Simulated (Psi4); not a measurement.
# UCAM-B3LYP/def2-QZVPP (density fitting, core potential, sweep point 6) run of InNH3O (SMILES [NH2][In][OH])

Aim: the vertical electron affinity of InNH3O at UCAM-B3LYP/def2-QZVPP (density fitting, core potential, sweep point 6), from 2 runs. 

The calculation is run with Psi4 1.11.

## Step 1: The structure to begin with

InNH3O: 6 atoms, total charge 0, spin state doublet. SMILES: `[NH2][In][OH]`. Geometry: relaxed at PBE0-D4/def2-TZVP. This is one conformer, not always the lowest.

Bond lengths: N1–In2 2.069 Å, In2–O3 2.009 Å, N1–H4 1.014 Å, N1–H5 1.016 Å, O3–H6 0.960 Å. Angles: N1–In2–O3 111.2°, In2–N1–H4 113.5°, In2–N1–H5 111.0°, In2–O3–H6 114.3°, H4–N1–H5 107.4°.

## Step 2: The energy at UCAM-B3LYP/def2-QZVPP (density fitting, core potential, sweep point 6)

The input, input.in:

```
memory 1.6 GB

molecule system {
  0 2
  N     -0.980400    -0.217800    -1.044400
  In     0.940900    -0.096700    -0.287400
  O      0.933000    -0.108100     1.721700
  H     -1.045000     0.034400    -2.024100
  H     -1.612200     0.391600    -0.531900
  H      1.805600    -0.067200     2.120000
  symmetry c1
}

set {
  basis                def2-QZVPP
  reference            uks
  puream               true
  scf_type             df
  dft_radial_points    99
  dft_spherical_points 590
  maxiter              150
}

e = energy("cam-b3lyp")
```

The run is started by

```console
$ psi4 -n 1 input.in input.out
```

input.out:

```text
[...]
    !!!  WARNING: ECP capability is in beta. Please check occupations closely.  !!!
[...]
  Running in c1 symmetry.
[...]
  Nuclear repulsion =  118.833842462071871
[...]
  Multiplicity = 2
[...]
  Nalpha       = 20
  Nbeta        = 19
[...]
    Number of basis functions: 286
[...]
   @DF-UKS iter   1:  -321.22975935003313   -9.97633e-01   4.61672e-03 ADIIS/DIIS
[...]
   @DF-UKS iter  11:  -321.91952898854470   -8.19804e-07   6.99646e-07 DIIS
[...]
   @S^2 Observed:                7.579094193E-01
[...]
    Orbital Energies [Eh]
    ---------------------
    Alpha Occupied:
       1A    -19.174269     2A    -14.373865     3A     -4.740026
       4A     -3.148232     5A     -3.142970     6A     -3.138356
       7A     -1.034301     8A     -0.920041     9A     -0.829776
      10A     -0.829621    11A     -0.826754    12A     -0.821250
      13A     -0.817589    14A     -0.538829    15A     -0.526755
      16A     -0.454672    17A     -0.402046    18A     -0.366242
      19A     -0.338433    20A     -0.269079
    Alpha Virtual:
      21A     -0.012402    22A      0.016480    23A      0.027797
      24A      0.061453    25A      0.073414    26A      0.109559
[...]
  @DF-UKS Final Energy:  -321.91952898854470
   => Energetics <=
    Nuclear Repulsion Energy =            118.8338424620718712
    One-Electron Energy =                -752.2415724366330778
    Two-Electron Energy =                 335.6836547165659681
    DFT Exchange-Correlation Energy =     -24.1954537305494348
    Empirical Dispersion Energy =           0.0000000000000000
    VV10 Nonlocal Energy =                  0.0000000000000000
    Total Energy =                       -321.9195289885446982
[...]
 Multipole Moments:
 ------------------------------------------------------------------------------------
     Multipole            Electronic (a.u.)      Nuclear  (a.u.)        Total (a.u.)
 ------------------------------------------------------------------------------------
 L = 1.  Multiply by 2.5417464519 to convert [e a0] to [Debye]
 Dipole X            :         17.7811691          -17.1659234            0.6152458
 Dipole Y            :          0.3717480            0.0618684            0.4336164
 Dipole Z            :        -10.9240150           10.2217408           -0.7022742
 Magnitude           :                                                    1.0294365
[...]
```

It took 72 s on 1 thread of Intel Xeon Platinum 8488C (Sapphire Rapids), shared host; peak memory 1.4 GiB.

## Step 3: The singlet anion, same level

The input, calc.in:

```
memory 1600 MB

molecule {
  -1 1
  N     -0.980400    -0.217800    -1.044400
  In     0.940900    -0.096700    -0.287400
  O      0.933000    -0.108100     1.721700
  H     -1.045000     0.034400    -2.024100
  H     -1.612200     0.391600    -0.531900
  H      1.805600    -0.067200     2.120000
  symmetry c1
}

set basis def2-QZVPP
set puream true
set scf_type df
set dft_radial_points 99
set dft_spherical_points 590

energy("cam-b3lyp")
print_variables()
```

The run is started by

```console
$ psi4 -n 1 calc.in calc.out
```

calc.out:

```text
[...]
    !!!  WARNING: ECP capability is in beta. Please check occupations closely.  !!!
[...]
  Running in c1 symmetry.
[...]
  Nuclear repulsion =  118.833842462071871
[...]
  Multiplicity = 1
[...]
  Nalpha       = 20
  Nbeta        = 20
[...]
    Number of basis functions: 286
[...]
   @DF-RKS iter   1:  -321.11288110199581   -8.80755e-01   5.04074e-03 DIIS/ADIIS
[...]
   @DF-RKS iter  10:  -321.98015644657374   -4.14204e-07   8.30428e-07 DIIS
[...]
    Orbital Energies [Eh]
    ---------------------
    Doubly Occupied:
       1A    -18.963937     2A    -14.159654     3A     -4.497356
       4A     -2.905613     5A     -2.898930     6A     -2.897364
       7A     -0.826744     8A     -0.708919     9A     -0.588199
      10A     -0.586895    11A     -0.586232    12A     -0.580705
      13A     -0.579792    14A     -0.339077    15A     -0.321957
      16A     -0.240664    17A     -0.188892    18A     -0.165461
      19A     -0.132567    20A     -0.032737
[...]
  @DF-RKS Final Energy:  -321.98015644657374
   => Energetics <=
    Nuclear Repulsion Energy =            118.8338424620718712
    One-Electron Energy =                -760.8468188103819330
    Two-Electron Energy =                 344.3631099139143998
    DFT Exchange-Correlation Energy =     -24.3302900121780432
    Empirical Dispersion Energy =           0.0000000000000000
    VV10 Nonlocal Energy =                  0.0000000000000000
    Total Energy =                       -321.9801564465737442
[...]
 Multipole Moments:
 ------------------------------------------------------------------------------------
     Multipole            Electronic (a.u.)      Nuclear  (a.u.)        Total (a.u.)
 ------------------------------------------------------------------------------------
 L = 1.  Multiply by 2.5417464519 to convert [e a0] to [Debye]
 Dipole X            :         17.2708453          -17.1659234            0.1049220
 Dipole Y            :          0.3827170            0.0618684            0.4445854
 Dipole Z            :        -10.3601164           10.2217408           -0.1383756
 Magnitude           :                                                    0.4772972
[...]
```

Wall time 44 s (1 thread of Intel Xeon Platinum 8488C (Sapphire Rapids), shared host); peak memory 1.4 GiB.

## Step 4: What came out

Level: UCAM-B3LYP/def2-QZVPP (density fitting, core potential, sweep point 6).

| quantity | value |
| --- | --- |
| doublet InNH3O: total energy | -321.91953 Eh |
| doublet InNH3O: dipole moment | 2.62 D |
| doublet InNH3O: HOMO energy (highest over α and β) | -7.32 eV |
| doublet InNH3O: LUMO energy (lowest over α and β) | -2.49 eV |
| doublet InNH3O: ⟨S²⟩ | 0.758 |
| singlet anion: total energy | -321.98016 Eh |
| singlet anion: HOMO energy | -0.89 eV |
| singlet anion: LUMO energy | 4.07 eV |
| singlet anion: HOMO–LUMO gap (to an unbound level, set by the basis) | 4.96 eV |
| vertical electron affinity (to the singlet anion) | 1.650 eV |

In words: At fixed nuclei the extra electron is bound by 1.65 eV (38 kcal/mol).
